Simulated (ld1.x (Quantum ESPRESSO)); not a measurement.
# How the radius of the local potential shapes a PAW potential for Eu

Aim: generate and test one potential in full, then change the radius of the local potential and see what happens to hardness, ghosts and transferability.

The numbers are computed with ld1.x (Quantum ESPRESSO) 7.5 (PBE, scalar-relativistic, spin-unpolarised reference atom).

### Step 1. The design

The settings as typed:

* element: europium (Eu, Z = 63)
* type: PAW
* frozen core: [Kr] 4d10 4f7
* valence charge: 10
* reference configuration: 5s2 5p6 5d0 6s2 6p0
* partial waves: 5s (bound): rcut 1.75, rcutus 1.95 bohr; 6s (bound): rcut 1.75, rcutus 1.95 bohr; 5p (bound): rcut 2.50, rcutus 2.80 bohr; 6p (bound, empty): rcut 2.50, rcutus 2.80 bohr; 5d (bound, empty): rcut 3.55, rcutus 4.00 bohr; 5d channel at 4.9 Ry: rcut 3.55, rcutus 4.00 bohr
* local potential: all-electron potential smoothed inside 2.08 bohr (lloc = -1)
* core correction: Bessel-smoothed model core inside 1.65 bohr
* augmentation charge: PSQ, inside the norm-conserving radii

An earlier all-electron run gives the scale for the radii.

All-electron outer shells of the reference configuration (PBE, scalar-relativistic, ld1.x):

```json
{"shell": "4d", "level (eV)": "-134.83", "outermost node (bohr)": "0.27", "outermost maximum (bohr)": "0.57"}
{"shell": "5s", "level (eV)": "-44.66", "outermost node (bohr)": "0.67", "outermost maximum (bohr)": "1.23"}
{"shell": "5p", "level (eV)": "-23.77", "outermost node (bohr)": "0.72", "outermost maximum (bohr)": "1.41"}
{"shell": "6s", "level (eV)": "-3.62", "outermost node (bohr)": "1.67", "outermost maximum (bohr)": "3.60"}
{"shell": "4f", "level (eV)": "-2.72", "outermost node (bohr)": "–", "outermost maximum (bohr)": "0.60"}
{"shell": "5d", "level (eV)": "-1.56", "outermost node (bohr)": "0.82", "outermost maximum (bohr)": "2.16"}
{"shell": "6p", "level (eV)": "-1.20", "outermost node (bohr)": "2.02", "outermost maximum (bohr)": "4.93"}
```

### Step 2. Generation of the first potential

File Eu.in:

```
 &input
   title='Eu', zed=63., rel=1, dft='PBE', iswitch=3,
   config='[Xe] 4f7 5d0 6s2 6p0',
   nld=3, rlderiv=4.35, eminld=-5.0, emaxld=5.0, deld=0.02
 /
 &inputp
   pseudotype=3, lpaw=.true., tm=.true., lloc=-1, rcloc=2.08,
   nlcc=.true., new_core_ps=.true., rcore=1.65,
   which_augfun='PSQ', rmatch_augfun_nc=.true.,
   file_pseudopw='Eu.UPF', file_wfcaegen='ae.wfc', file_wfcncgen='nc.wfc', file_beta='beta', file_chi='chi', file_wfcusgen='us.wfc'
 /
6
5S  1  0   2.00   0.00  1.75  1.95  0.0
6S  2  0   2.00   0.00  1.75  1.95  0.0
5P  2  1   6.00   0.00  2.50  2.80  0.0
6P  3  1   0.00   0.00  2.50  2.80  0.0
5D  3  2   0.00   0.00  3.55  4.00  0.0
5D  3  2   0.00   4.90  3.55  4.00  0.0
 &test
   configts(1)='5s2 5p6 5d0 6s2 6p0'
 /
```

Run with:

```sh
$ ld1.x < Eu.in > Eu.out
```

What the program wrote to Eu.out (without the banner and most projector matrices):

```text
     Program LD1 v.7.5
     --------------------------- All-electron run ----------------------------

     Eu
     scalar relativistic calculation

     atomic number is 63.00
     dft =PBE   lsd =0 sic =0 latt =0  beta=0.20 tr2=1.0E-14
     Exchange-correlation= PBE
                           (   1   4   3   4   0   0   0)
     mesh =1261 r(mesh) = 100.16965 a.u. xmin = -7.00 dx = 0.01250
     1 Ry =  13.60569312 eV, c = 137.03599908

     n l     nl                  e(Ry)          e(Ha)          e(eV)
     1 0     1S 1( 2.00)     -3555.2366     -1777.6183    -48371.4578
     2 0     2S 1( 2.00)      -583.8115      -291.9057     -7943.1601
     2 1     2P 1( 6.00)      -520.1192      -260.0596     -7076.5819
     3 0     3S 1( 2.00)      -128.4701       -64.2351     -1747.9252
     3 1     3P 1( 6.00)      -108.6520       -54.3260     -1478.2859
     4 0     4S 1( 2.00)       -25.5039       -12.7520      -346.9986
     4 1     4P 1( 6.00)       -18.9862        -9.4931      -258.3200
     3 2     3D 1(10.00)       -82.1721       -41.0860     -1118.0082
     5 0     5S 1( 2.00)        -3.2828        -1.6414       -44.6643
     5 1     5P 1( 6.00)        -1.7473        -0.8736       -23.7732
     4 2     4D 1(10.00)        -9.9095        -4.9548      -134.8257
     4 3     4F 1( 7.00)        -0.1997        -0.0998        -2.7164
     5 2     5D 1( 0.00)        -0.1144        -0.0572        -1.5568
     6 0     6S 1( 2.00)        -0.2663        -0.1331        -3.6226
     6 1     6P 1( 0.00)        -0.0879        -0.0440        -1.1962

     final scf error:  9.8E-15 reached in  29 iterations

     Etot =  -21688.134426 Ry,  -10844.067213 Ha, -295082.101417 eV

     Ekin =   23237.148938 Ry,   11618.574469 Ha,  316157.517498 eV
     Encl =  -52865.583343 Ry,  -26432.791671 Ha, -719272.903730 eV
     Eh   =    8424.299129 Ry,    4212.149564 Ha,  114618.428722 eV
     Exc  =    -483.999150 Ry,    -241.999575 Ha,   -6585.143907 eV

     normalization and overlap integrals

     s(1S/1S) =  1.000000  <r> =   0.0223  <r2> =    0.0007  r(max) =   0.0142
     s(2S/2S) =  1.000000  <r> =   0.0951  <r2> =    0.0107  r(max) =   0.0806
     s(2P/2P) =  1.000000  <r> =   0.0839  <r2> =    0.0086  r(max) =   0.0652
     s(3S/3S) =  1.000000  <r> =   0.2495  <r2> =    0.0711  r(max) =   0.2275
     s(3P/3P) =  1.000000  <r> =   0.2480  <r2> =    0.0713  r(max) =   0.2247
     s(4S/4S) =  1.000000  <r> =   0.5660  <r2> =    0.3615  r(max) =   0.5256
     s(4P/4P) =  1.000000  <r> =   0.5994  <r2> =    0.4086  r(max) =   0.5526
     s(3D/3D) =  1.000000  <r> =   0.2259  <r2> =    0.0600  r(max) =   0.1839
     s(5S/5S) =  1.000000  <r> =   1.3808  <r2> =    2.1470  r(max) =   1.2298
     s(5P/5P) =  1.000000  <r> =   1.6302  <r2> =    3.0277  r(max) =   1.4111
     s(4D/4D) =  1.000000  <r> =   0.6541  <r2> =    0.4967  r(max) =   0.5737
     s(4F/4F) =  1.000000  <r> =   0.9778  <r2> =    1.3493  r(max) =   0.5956
     s(5D/5D) =  1.000000  <r> =   3.3753  <r2> =   14.4915  r(max) =   2.1584
     s(6S/6S) =  1.000000  <r> =   4.2666  <r2> =   20.7166  r(max) =   3.6034
     s(6P/6P) =  1.000000  <r> =   6.0331  <r2> =   41.9713  r(max) =   4.9252

     ------------------------ End of All-electron run ------------------------

     --------------------- Generating PAW atomic setup --------------------

      Generating local potential from pseudized AE potential:
      Matching radius rcloc =   2.0800

      Local pseudo, rcloc= 2.079 Estimated cut-off energy=     5.81 Ry

      Computing core charge for nlcc:

       r > 1.66 : true rho core
      Core charge pseudized with two Bessel functions
      Integrated core pseudo-charge :   5.61
      Wfc-us  5S rcutus= 1.929  Estimated cut-off energy=    14.25 Ry
      Wfc-us  6S rcutus= 1.929  Estimated cut-off energy=    26.94 Ry
      Wfc-us  5P rcutus= 2.806  Estimated cut-off energy=    10.98 Ry
      Wfc-us  6P rcutus= 2.806  Estimated cut-off energy=    20.52 Ry
      Wfc-us  5D rcutus= 3.982  Estimated cut-off energy=     7.25 Ry
      Wfc-us  5D rcutus= 3.982  Estimated cut-off energy=     7.39 Ry

     Required augmentation: PSQ   radius:    4.000000
      Problem with multipole  5  2:  5  2 l3=  4      0.0000380
      Problem with multipole  5  2:  6  2 l3=  4      0.0000211
      Problem with multipole  6  2:  6  2 l3=  4      0.0000236

     Q pseudized with Bessel functions
     Expected ecutrho=     108.7417 due to l1=  0   l2=  2

     Estimated PAW energy = -532.827689 Ryd

     The PAW screened D coefficients
     6.62940     2.02248     0.00000     0.00000     0.00000     0.00000
     2.02248     0.61825     0.00000     0.00000     0.00000     0.00000
     0.00000     0.00000    -0.23898     0.65288     0.00000     0.00000
     0.00000     0.00000     0.65288     0.35136     0.00000     0.00000
     0.00000     0.00000     0.00000     0.00000    -0.08061    -0.12574
     0.00000     0.00000     0.00000     0.00000    -0.12574     0.34747

     The PAW descreened D coefficients (US)
    -0.13851    -0.21564     0.00000     0.00000     0.00000     0.00000
    -0.21564    -0.09902     0.00000     0.00000     0.00000     0.00000
     0.00000     0.00000     1.72467    -0.19607     0.00000     0.00000
     0.00000     0.00000    -0.19607    -0.98931     0.00000     0.00000
     0.00000     0.00000     0.00000     0.00000     0.51299     1.14022
     0.00000     0.00000     0.00000     0.00000     1.14022    -4.50786

     ------------------- End of pseudopotential generation -------------------

     [... the all-electron block is printed once more ...]


     Computing logarithmic derivative in   4.37381
     Computing logarithmic derivative in   4.37381
     Computing the partial wave expansion
     R is outside the sphere for l=    0 j= 0.00
     R is outside the sphere for l=    0 j= 0.00
     R is outside the sphere for l=    1 j= 0.00
     R is outside the sphere for l=    1 j= 0.00
     R is outside the sphere for l=    2 j= 0.00
     R is outside the sphere for l=    2 j= 0.00

     ---------------------- Testing the pseudopotential ----------------------

     Eu
     scalar relativistic calculation

     atomic number is 63.00   valence charge is 10.00
     dft = SLA  PW   PBX  PBC   lsd =0 sic =0 latt =0  beta=0.20 tr2=1.0E-14
     mesh =1261 r(mesh) = 100.16965 xmin = -7.00 dx = 0.01250

     n l     nl             e AE (Ry)        e PS (Ry)    De AE-PS (Ry)
     1 0     5S   1( 2.00)       -3.28277       -3.28274       -0.00003
     2 1     5P   1( 6.00)       -1.74730       -1.74727       -0.00002
     3 2     5D   1( 0.00)       -0.11443       -0.11442       -0.00001
     2 0     6S   1( 2.00)       -0.26626       -0.26625       -0.00001
     3 1     6P   1( 0.00)       -0.08792       -0.08791       -0.00000

     eps = 4.2E-17  iter =  6

     Etot =  -21688.134426 Ry,  -10844.067213 Ha, -295082.101417 eV
     Etotps =  -532.827681 Ry,    -266.413841 Ha,   -7249.489918 eV

     Ekin =     124.923263 Ry,      62.461632 Ha,    1699.667582 eV
     Encl =    -219.966017 Ry,    -109.983008 Ha,   -2992.790121 eV
     Ehrt =      46.214289 Ry,      23.107144 Ha,     628.777428 eV
     Ecxc =    -483.999216 Ry,    -241.999608 Ha,   -6585.144808 eV
     (Ecc =      -6.435857 Ry,      -3.217928 Ha,     -87.564289 eV)

     ---------------------- End of pseudopotential test ----------------------
```

It took 1.9 s on 1 thread, shared host. (Generation and the later configuration tests together.)

All-electron and pseudo partial waves u(r) = r·R(r), from the program's wave files:

| r (bohr) | 5s AE | 5s PS | 5d AE | 5d PS |
| --- | --- | --- | --- | --- |
| 0.200 | 0.3511 | 0.4171 | 0.1017 | 0.0007 |
| 0.400 | -0.4880 | 0.7800 | -0.1857 | 0.0058 |
| 0.600 | -0.2419 | 1.0458 | -0.1876 | 0.0190 |
| 0.800 | 0.4326 | 1.1916 | -0.0162 | 0.0427 |
| 1.000 | 0.8646 | 1.2175 | 0.1713 | 0.0781 |
| 1.200 | 1.0048 | 1.1445 | 0.3219 | 0.1243 |
| 1.400 | 0.9604 | 1.0065 | 0.4279 | 0.1791 |
| 1.600 | 0.8303 | 0.8407 | 0.4954 | 0.2391 |
| 1.800 | 0.6761 | 0.6767 | 0.5336 | 0.2997 |
| 2.000 | 0.5296 | 0.5296 | 0.5510 | 0.3567 |
| 2.200 | 0.4043 | 0.4043 | 0.5541 | 0.4059 |
| 2.400 | 0.3029 | 0.3029 | 0.5478 | 0.4444 |
| 2.600 | 0.2240 | 0.2240 | 0.5357 | 0.4704 |
| 2.800 | 0.1640 | 0.1640 | 0.5200 | 0.4836 |
| 3.000 | 0.1193 | 0.1193 | 0.5024 | 0.4853 |
| 3.200 | 0.0862 | 0.0862 | 0.4838 | 0.4777 |
| 3.400 | 0.0621 | 0.0621 | 0.4648 | 0.4635 |
| 3.600 | 0.0446 | 0.0446 | 0.4457 | 0.4457 |
| 3.800 | 0.0319 | 0.0319 | 0.4265 | 0.4265 |
| 4.000 | 0.0228 | 0.0228 | 0.4073 | 0.4073 |
| 4.200 | 0.0163 | 0.0163 | 0.3881 | 0.3881 |
| 4.400 | 0.0116 | 0.0116 | 0.3691 | 0.3691 |
| 4.600 | 0.0082 | 0.0082 | 0.3503 | 0.3503 |
| 4.800 | 0.0058 | 0.0058 | 0.3319 | 0.3319 |
| 5.000 | 0.0041 | 0.0041 | 0.3138 | 0.3138 |
| 5.200 | 0.0029 | 0.0029 | 0.2963 | 0.2963 |

(Continued in part 2 of 2.)
